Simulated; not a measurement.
Debugging a rigid scan of one bond length of C₂H₄BN, SMILES CC1=NB1 (the Python package of the program (0.2.0)).

Script `c2h4bn_scan.py`:
```python
'''Potential curve of C2H4BN along one bond.'''

import warnings

import dft as az
import numpy as np

BASIS = '6-31G*'
XC = 'b3lyp'

warnings.simplefilter('ignore', az.DeckWarning)

mol = (
    az.Crystal.molecule()
    .atom('C', (0.3238, 1.063, -0.1643))
    .atom('C', (-0.3404, -0.213, 0.1494))
    .atom('N', (-1.4325, -0.9254, 0.5918))
    .atom('B', (-0.1579, -1.6485, 0.1724))
    .atom('H', (0.0614, 1.357, -1.2513))
    .atom('H', (-0.1514, 1.904, 0.486))
    .atom('H', (1.4002, 1.058, -0.0214))
)

symbols = [site.symbol for site in mol.cartesian_sites]
start = np.array([site.position_ang for site in mol.cartesian_sites])
axis = (start[5] - start[0]) / np.linalg.norm(start[5] - start[0])
moving = [5]
lengths, energies = [0.99, 1.07, 1.16, 1.28, 1.46, 1.75, 2.1, 2.56], []
for length in lengths:
    xyz = start.copy()
    xyz[moving] += (length - np.linalg.norm(start[5] - start[0])) * axis
    point = az.Crystal.molecule()
    for symbol, place in zip(symbols, xyz):
        point = point.atom(symbol, place.tolist())
    job = point.calculation().basis(gaussian=BASIS).functional(XC)
    r = job.run(threads=1, backend='cpu').report
    energies.append(r['free_energy_ev'])
    print(f'r = {length:6.3f} A  E = {energies[-1]:.5f} eV  <S^2> = {abs(r["mean_field"]["state"]["spin_squared"]):.3f}')

print('energy above the lowest point (eV):', [round(e - min(energies), 3) for e in energies])
```

```console
$ python c2h4bn_scan.py
r =  0.990 A  E = -4285.02252 eV  <S^2> = 0.750
r =  1.070 A  E = -4285.25280 eV  <S^2> = 0.750
r =  1.160 A  E = -4285.21992 eV  <S^2> = 0.750
r =  1.280 A  E = -4284.90323 eV  <S^2> = 0.750
r =  1.460 A  E = -4284.17580 eV  <S^2> = 0.750
r =  1.750 A  E = -4282.92222 eV  <S^2> = 0.750
r =  2.100 A  E = -4281.65420 eV  <S^2> = 0.750
r =  2.560 A  E = -4280.47669 eV  <S^2> = 0.750
energy above the lowest point (eV): [0.23, 0.0, 0.033, 0.35, 1.077, 2.331, 3.599, 4.776]
```

No error stopped it. What is wrong with the input all the same?

The fault: an atom is missing. The change:

```diff
--- before
+++ after
@@ -21,2 +21,3 @@
     .atom('H', (1.4002, 1.058, -0.0214))
+    .atom('H', (0.3889, -2.6522, -0.0184))
 )
```

With that change:

`python c2h4bn_scan.py` gives:
```text
r =  0.990 A  E = -4303.54101 eV  <S^2> = 0.000
r =  1.070 A  E = -4303.77171 eV  <S^2> = 0.000
r =  1.160 A  E = -4303.73965 eV  <S^2> = 0.000
r =  1.280 A  E = -4303.42461 eV  <S^2> = 0.000
r =  1.460 A  E = -4302.70056 eV  <S^2> = 0.000
r =  1.750 A  E = -4301.45290 eV  <S^2> = 0.000
r =  2.100 A  E = -4300.18857 eV  <S^2> = 0.000
r =  2.560 A  E = -4299.00661 eV  <S^2> = 0.000
energy above the lowest point (eV): [0.231, 0.0, 0.032, 0.347, 1.071, 2.319, 3.583, 4.765]
```

Reading the output:
- Total energies depend on the basis set; only differences at equal settings carry meaning.
- The rest of the molecule is held rigid at a force-field or estimated start geometry, and the basis set is modest; single-reference methods fail as a bond breaks.
- b3lyp holds the VWN-RPA fit, as in Gaussian; the form of ORCA and Turbomole is b3lyp5.
- The orbitals are restricted, so S² is zero by construction.
- Toward dissociation an unrestricted state can lie under the restricted one, by tenths of an eV for polar bonds under a functional and by 1 to 2 eV or more for others.
- It ran for 7.6 s on 1 thread of Intel(R) Xeon(R) Processor @ 2.30GHz (shared host), peak memory 0.23 GiB.
